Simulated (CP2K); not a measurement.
# PM6 run of GaBr (SMILES [Ga][Br]), part 2 of 2

CP2K 2026.2.

## (3) The triplet at the same level

calc.inp

```
&GLOBAL
 PROJECT calc
 RUN_TYPE ENERGY
 PRINT_LEVEL MEDIUM
&END GLOBAL

&FORCE_EVAL
 METHOD Quickstep
 &DFT
  CHARGE 0
  MULTIPLICITY 3
  SPIN_POLARIZED T
  &QS
   METHOD PM6
   EPS_DEFAULT 1.0E-10
   &SE
    &COULOMB
     CUTOFF [angstrom] 50
     RC_RANGE [angstrom] 0
    &END COULOMB
    &EXCHANGE
     CUTOFF [angstrom] 50
     RC_RANGE [angstrom] 0
    &END EXCHANGE
   &END SE
  &END QS
  &POISSON
   PERIODIC NONE
   POISSON_SOLVER ANALYTIC
  &END POISSON
  # self-consistent field
  &SCF
   SCF_GUESS ATOMIC
   EPS_SCF 1.0E-07
   MAX_SCF 100
   &DIAGONALIZATION
    ALGORITHM STANDARD
   &END DIAGONALIZATION
   &MIXING
    METHOD DIRECT_P_MIXING
    ALPHA 0.4
   &END MIXING
  &END SCF
  # extra output
  &PRINT
   &MOMENTS
    PERIODIC F
    REFERENCE COM
    MAX_MOMENT 1
   &END MOMENTS
   &MO ON
    ENERGIES T
    OCCUPATION_NUMBERS T
    NDIGITS 6
    &EACH
     QS_SCF 0
    &END EACH
    ADD_LAST NUMERIC
   &END MO
   &HIRSHFELD OFF
   &END HIRSHFELD
  &END PRINT
 &END DFT
 # structure
 &SUBSYS
  # box in angstrom
  &CELL
   ABC [angstrom] 16 16 18.4
   PERIODIC NONE
  &END CELL
  &COORD
   SCALED T
   Ga   0.50000000   0.50000000   0.43548125
   Br   0.50000000   0.50000000   0.56451875
  &END COORD
 &END SUBSYS
&END FORCE_EVAL
```

The run is started by

```bash
OMP_NUM_THREADS=1 cp2k.psmp -i calc.inp -o calc.out
```

The program printed:

```text
CP2K| version string:                                       CP2K version 2026.2
 CP2K| Input file name                                                  calc.inp

 GLOBAL| Basis set file name                                           BASIS_SET
 GLOBAL| Potential file name                                           POTENTIAL
 GLOBAL| Coordinate file name                                      __STD_INPUT__
 GLOBAL| Method name                                                        CP2K
 GLOBAL| Project name                                                       calc
 GLOBAL| Run type                                                         ENERGY
 GLOBAL| FFT library                                                       FFTW3
 GLOBAL| Diagonalization library                                       ScaLAPACK
 GLOBAL| Global print level                                               MEDIUM
 GLOBAL| Total number of message passing processes                             1
 GLOBAL| Number of threads for this process                                    1
 GLOBAL| CPU model name                                                  UNKNOWN

 CELL| Volume [angstrom^3]:                                          4710.400000
 CELL| Vector a [angstrom]:      16.000     0.000     0.000   |a| =    16.000000
 CELL| Vector b [angstrom]:       0.000    16.000     0.000   |b| =    16.000000
 CELL| Vector c [angstrom]:       0.000     0.000    18.400   |c| =    18.400000
 CELL| Angle (b,c), alpha [degree]:                                    90.000000
 CELL| Angle (a,c), beta  [degree]:                                    90.000000
 CELL| Angle (a,b), gamma [degree]:                                    90.000000
 CELL| Numerically orthorhombic:                                             YES
 CELL| Periodicity                                                          NONE

 GENERATE|  Preliminary Number of Bonds generated:                             0
 GENERATE|  Achieved consistency in connectivity generation.

                                   2008 - 2015

 SEMIEMPIRICAL|                             Coulomb Integral cutoff/taper values
 SEMIEMPIRICAL| Cutoff [a.u.]                                             94.486
 SEMIEMPIRICAL| Taper  [a.u.]                                             94.486
 SEMIEMPIRICAL| Range  [a.u.]                                              0.000

 SEMIEMPIRICAL|                            Exchange Integral cutoff/taper values
 SEMIEMPIRICAL| Cutoff [a.u.]                                             94.486
 SEMIEMPIRICAL| Taper  [a.u.]                                             94.486
 SEMIEMPIRICAL| Range  [a.u.]                                              0.000

 ATOMIC KIND INFORMATION

  1. Atomic kind: Ga                                    Number of atoms:       1

     Orbital Basis Set                                            Gallium_STO-6G

       Number of orbital shell sets:                                           2
       Number of orbital shells:                                               2
       Number of primitive Cartesian functions:                               12
       Number of Cartesian basis functions:                                    4
       Number of spherical basis functions:                                    4
       Norm type:                                                              2

     AE Potential information for                                        Gallium
       Gaussian exponent of the core charge distribution:               1.259763
       Electronic configuration (s p d ...):                       2   1   0   0

  2. Atomic kind: Br                                    Number of atoms:       1

     Orbital Basis Set                                            Bromine_STO-6G

       Number of orbital shell sets:                                           3
       Number of orbital shells:                                               3
       Number of primitive Cartesian functions:                               18
       Number of Cartesian basis functions:                                   10
       Number of spherical basis functions:                                    9
       Norm type:                                                              2

     AE Potential information for                                        Bromine
       Gaussian exponent of the core charge distribution:               1.538935
       Electronic configuration (s p d ...):                       2   5   0   0

 MOLECULE KIND INFORMATION

 All atoms are their own molecule, skipping detailed information

 TOTAL NUMBERS AND MAXIMUM NUMBERS

  Total number of            - Atomic kinds:                                   2
                             - Atoms:                                          2
                             - Shell sets:                                     5
                             - Shells:                                         5
                             - Primitive Cartesian functions:                 30
                             - Cartesian basis functions:                     14
                             - Spherical basis functions:                     13

  Maximum angular momentum of the orbital basis functions:                     2

 MODULE QUICKSTEP: ATOMIC COORDINATES IN ANGSTROM

   Atom Kind Element         X             Y             Z       Z(eff)     Mass
      1    1 Ga   31      8.000000      8.000000      8.012855   3.0000  69.7230
      2    2 Br   35      8.000000      8.000000     10.387145   7.0000  79.9040

 SCF PARAMETERS         Density guess:                                    ATOMIC
                        --------------------------------------------------------
                        max_scf:                                             100
                        max_scf_history:                                       0
                        max_diis:                                              4
                        --------------------------------------------------------
                        eps_scf:                                        1.00E-07
                        eps_scf_history:                                0.00E+00
                        eps_diis:                                       1.00E-01
                        eps_eigval:                                     1.00E-05
                        --------------------------------------------------------
                        level_shift [a.u.]:                             0.000000
                        --------------------------------------------------------
                        Mixing method:                           DIRECT_P_MIXING
                        --------------------------------------------------------
                        No outer SCF

 PW_GRID| Information for grid number                                          1
 PW_GRID| Cutoff [a.u.]                                                      1.0
 PW_GRID| spherical cutoff:                                                   NO
 PW_GRID|   Bounds   1             -7       7                Points:          15
 PW_GRID|   Bounds   2             -7       7                Points:          15
 PW_GRID|   Bounds   3             -7       7                Points:          15
 PW_GRID| Volume element (a.u.^3)   9.418         Volume (a.u.^3)     31787.3552
 PW_GRID| Grid span                                                    FULLSPACE

 POISSON| Solver                                                        ANALYTIC
 POISSON| Periodicity                                                       NONE

 Extrapolation method: initial_guess

 Spin 1

 Number of electrons:                                                          6
 Number of occupied orbitals:                                                  6
 Number of molecular orbitals:                                                 6

 Spin 2

 Number of electrons:                                                          4
 Number of occupied orbitals:                                                  4
 Number of molecular orbitals:                                                 4

 Number of orbital functions:                                                 13
 Number of independent orbital functions:                                     13

 SCF WAVEFUNCTION OPTIMIZATION

  Step     Update method      Time    Convergence         Total energy    Change
  ------------------------------------------------------------------------------
     1 P_Mix/Diag. 0.40E+00    0.0     0.61452548        -9.5452198144 -9.55E+00
     2 P_Mix/Diag. 0.40E+00    0.0     0.36382300        -9.8430782749 -2.98E-01
     3 P_Mix/Diag. 0.40E+00    0.0     0.21521977       -10.0716282125 -2.29E-01
     4 P_Mix/Diag. 0.40E+00    0.0     0.12687925       -10.2272655524 -1.56E-01
     5 P_Mix/Diag. 0.40E+00    0.0     0.08053867       -10.3275522241 -1.00E-01
     6 DIIS/Diag.  0.29E-02    0.0     0.06909566       -10.3903314498 -6.28E-02
     7 DIIS/Diag.  0.38E-03    0.0     0.00102311       -10.4888178798 -9.85E-02
     8 DIIS/Diag.  0.35E-03    0.0     0.00081287       -10.4888191192 -1.24E-06
     9 DIIS/Diag.  0.21E-03    0.0     0.00074544       -10.4888188669  2.52E-07
    10 DIIS/Diag.  0.64E-04    0.0     0.00020990       -10.4888193390 -4.72E-07
    11 DIIS/Diag.  0.28E-04    0.0     0.00008195       -10.4888193767 -3.77E-08
    12 DIIS/Diag.  0.11E-04    0.0     0.00006232       -10.4888193823 -5.60E-09
    13 DIIS/Diag.  0.37E-05    0.0     0.00002638       -10.4888193843 -1.94E-09
    14 DIIS/Diag.  0.77E-06    0.0     0.00000509       -10.4888193845 -1.93E-10
    15 DIIS/Diag.  0.22E-06    0.0     0.00000059       -10.4888193845 -9.35E-12
    16 DIIS/Diag.  0.13E-06    0.0     0.00000032       -10.4888193845 -5.33E-13
    17 DIIS/Diag.  0.11E-06    0.0     0.00000047       -10.4888193845 -8.70E-14
    18 DIIS/Diag.  0.63E-07    0.0     0.00000048       -10.4888193845 -1.78E-13
    19 DIIS/Diag.  0.65E-07    0.0     0.00000015       -10.4888193845  1.24E-14
    20 DIIS/Diag.  0.41E-07    0.0     0.00000008       -10.4888193845 -3.73E-14

  *** SCF run converged in    20 steps ***

  Core-core repulsion energy [eV]:                            107.96407088345728
  Core Hamiltonian energy [eV]:                              -430.46800087055777
  Two-electron integral energy [eV]:                           74.17727902833545
  Electronic energy [eV]:                                    -393.37936135639006

  Total energy [eV]:                                         -285.41529047293278

  Atomic reference energy [eV]:                               288.14309324804964
  Heat of formation [kcal/mol]:                                62.90463135549148

 MO| ALPHA EIGENVALUES AND OCCUPATION NUMBERS
 MO|
 MO|  Index      Eigenvalue [a.u.]        Eigenvalue [eV]             Occupation
 MO|      1              -1.009125             -27.459684               1.000000
 MO|      2              -0.634695             -17.270925               1.000000
 MO|      3              -0.430357             -11.710618               1.000000
 MO|      4              -0.427376             -11.629506               1.000000
 MO|      5              -0.424125             -11.541020               1.000000
 MO|      6              -0.267719              -7.285005               1.000000
 MO| Sum:                                                               6.000000
 MO| E(Fermi):           -0.267719 a.u.         -7.285005 eV

 MO| BETA EIGENVALUES AND OCCUPATION NUMBERS
 MO|
 MO|  Index      Eigenvalue [a.u.]        Eigenvalue [eV]             Occupation
 MO|      1              -0.928289             -25.260037               1.000000
 MO|      2              -0.536424             -14.596831               1.000000
 MO|      3              -0.415299             -11.300863               1.000000
 MO|      4              -0.412372             -11.221208               1.000000
 MO| Sum:                                                               4.000000
 MO| E(Fermi):           -0.412372 a.u.        -11.221208 eV

 POPULATION ANALYSIS

 # Atom  Element  Kind  Atomic population (alpha,beta)   Net charge  Spin moment
      1     Ga       1           2.239779     0.698190     0.062030     1.541589
      2     Br       2           3.760221     3.301810    -0.062030     0.458411
 # Total charge and spin         6.000000     4.000000    -0.000000

 SE_DIPOLE| Dipole type                                             non-periodic
 SE_DIPOLE| Moment [a.u.]           0.00000000      -0.00000000       0.38449282
 SE_DIPOLE| Moment [Debye]          0.00000000      -0.00000000       0.97728316
 SE_DIPOLE| Derivative [a.u.]       0.00000000       0.00000000       0.00000000

 ENERGY| Total FORCE_EVAL ( QS ) energy [hartree]            -10.488819384471142

 MEMORY| Estimated peak process memory [MiB]                                 138

 -------------------------------------------------------------------------------
 ----                             MULTIGRID INFO                            ----
 -------------------------------------------------------------------------------
 total grid count     :           930              cutoff [a.u.]            1.00

 -------------------------------------------------------------------------------
 -                                                                             -
 -                                T I M I N G                                  -
 -                                                                             -
 -------------------------------------------------------------------------------
 SUBROUTINE                       CALLS  ASD         SELF TIME        TOTAL TIME
                                MAXIMUM       AVERAGE  MAXIMUM  AVERAGE  MAXIMUM
 CP2K                                 1  1.0    0.002    0.002    0.033    0.033
 qs_energies                          1  2.0    0.000    0.000    0.027    0.027
 scf_env_do_scf                       1  3.0    0.000    0.000    0.026    0.026
 scf_env_do_scf_inner_loop           20  4.0    0.001    0.001    0.026    0.026
 qs_scf_new_mos                      20  5.0    0.000    0.000    0.018    0.018
 calculate_dm_sparse                 40  6.0    0.000    0.000    0.011    0.011
 cp_dbcsr_plus_fm_fm_t               40  7.0    0.000    0.000    0.011    0.011
 dbcsr_multiply_generic              40  8.0    0.001    0.001    0.009    0.009
 qs_ks_update_qs_env                 20  5.0    0.000    0.000    0.006    0.006
 rebuild_ks_matrix                   20  6.0    0.000    0.000    0.006    0.006
 build_se_fock_matrix                20  7.0    0.000    0.000    0.006    0.006
 build_fock_matrix_coulomb           20  8.0    0.000    0.000    0.005    0.005
 make_m2s                            80  9.0    0.000    0.000    0.004    0.004
 qs_diis_b_step                      19  6.0    0.000    0.000    0.003    0.003
 copy_dbcsr_to_fm                    40  6.0    0.000    0.000    0.003    0.003
 -------------------------------------------------------------------------------

 -------------------------------------------------------------------------------
```

It took 0.22 s on 1 thread of Arm Neoverse V2, shared host.

## (4) What came out

This closing draws on all 2 parts.

Level: PM6.

| quantity | value |
| --- | --- |
| singlet: total energy | -10.59953 Eh |
| singlet: dipole moment | 2.40 D |
| singlet: HOMO energy | -10.17 eV |
| singlet: heat of formation | -6.6 kcal/mol |
| triplet: total energy | -10.48882 Eh |
| triplet: dipole moment | 0.98 D |
| triplet: HOMO energy (highest over α and β) | -7.29 eV |
| triplet: heat of formation | 62.9 kcal/mol |
| vertical energy of the triplet above the singlet | 3.012 eV |

In words: At this shape the triplet lies 3.01 eV (69 kcal/mol) above the singlet.
